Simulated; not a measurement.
# Ti3H: the cost of one run

Method: DFT PBE, scalar-relativistic, plane waves, PAW.

1 further run of the same task is left out (it didn't finish).

## Step 1: Starting point

It takes space group Cm (No. 8, monoclinic). The conventional cell has a = 3.255 Å, b = 4.604 Å, c = 19.826 Å, α = 90.00°, β = 90.00°, γ = 90.00°. Ti (site symmetry m) is surrounded by 6 Ti at 2.71 to 2.82 Å. Around Ti (site symmetry m) lie 8 Ti at 2.70 to 2.82 Å. Ti (site symmetry m) has 1 H at 1.74 Å as nearest neighbours. Around H (site symmetry m) lie 1 Ti at 1.74 Å.

Coordinates:

```
CELL_PARAMETERS angstrom
2.81920 0.00000 0.00000
-0.93973 2.65797 0.00000
0.00000 0.00000 19.82638
ATOMIC_POSITIONS crystal
Ti 0.50000 0.50000 0.20175
Ti 0.00000 0.00000 0.31117
Ti 0.50000 0.50000 0.41996
H 0.66667 0.66667 0.50347
```

This is the geometry of the first run shown, built on a cell relaxed beforehand with the same method.

## Step 2: What is varied

Atoms count from 1 in the order of the input.

H is moved over the surface cell; relaxed at each place: the height of the adsorbate's atoms; substrate rigid; the origin of the map has the adsorbate above Ti3.

- position of H4 along the first surface vector, from above Ti3: 6 values from 0.000 to 0.833, periodic
- position of H4 along the second surface vector, from above Ti3: 6 values from 0.000 to 0.833, periodic

Relaxed at each point: the height of the adsorbate's atoms; substrate rigid. Points are written as (first, second).

The two vectors of the plane (Å): (2.819, 0.000, 0.000); (-0.940, 2.658, 0.000).

## Step 3: The run at (1/6, 1/6) of the map's two axes

input.yaml

```yaml
crystal:
  lattice:
    - [2.8192036097, 0.0, 0.0]
    - [-0.9397345366, 2.6579706533, 0.0]
    - [0.0, 0.0, 19.826379974]
  atoms:
    - { symbol: Ti, position: [0.5, 0.5, 0.2017514042] }
    - { symbol: Ti, position: [0.0, 0.0, 0.3111715134] }
    - { symbol: Ti, position: [0.5, 0.5, 0.4199647129] }
    - { symbol: H, position: [0.6666666667, 0.6666666667, 0.5034659092] }
basis:
  ecutwfc: 420
kpoints:
  mp_grid: { grid: [10, 10, 1] }
hamiltonian:
  xc: pbe
  pseudopotentials: { kind: paw, paw: { folder: soft_1 } }
scf:
  occupations: { method: gaussian, width: 0.1 }
output:
  forces: true
  eigenvalues: true
relax:
  adjacent_minimum: "off"
  f_tol: 0.025
  max_steps: 16
  constraints: [{ sites: [0, 1, 2] }, { sites: [3], fix: xy }]
efield:
  axis: 3
  dipole_correction: true
  ramp_width: 0.04
```

Command:

```console
> dft run input.yaml --threads 1 --pin off --max-ram 3072MiB --backend cpu --events-out ev --progress --plain --runs-dir out
```

**Question.** How long does this run take on 1 thread of Intel Xeon Platinum 8488C (Sapphire Rapids), shared host, and how much memory does it need?

About 12 s, with a peak of 0.45 GiB.
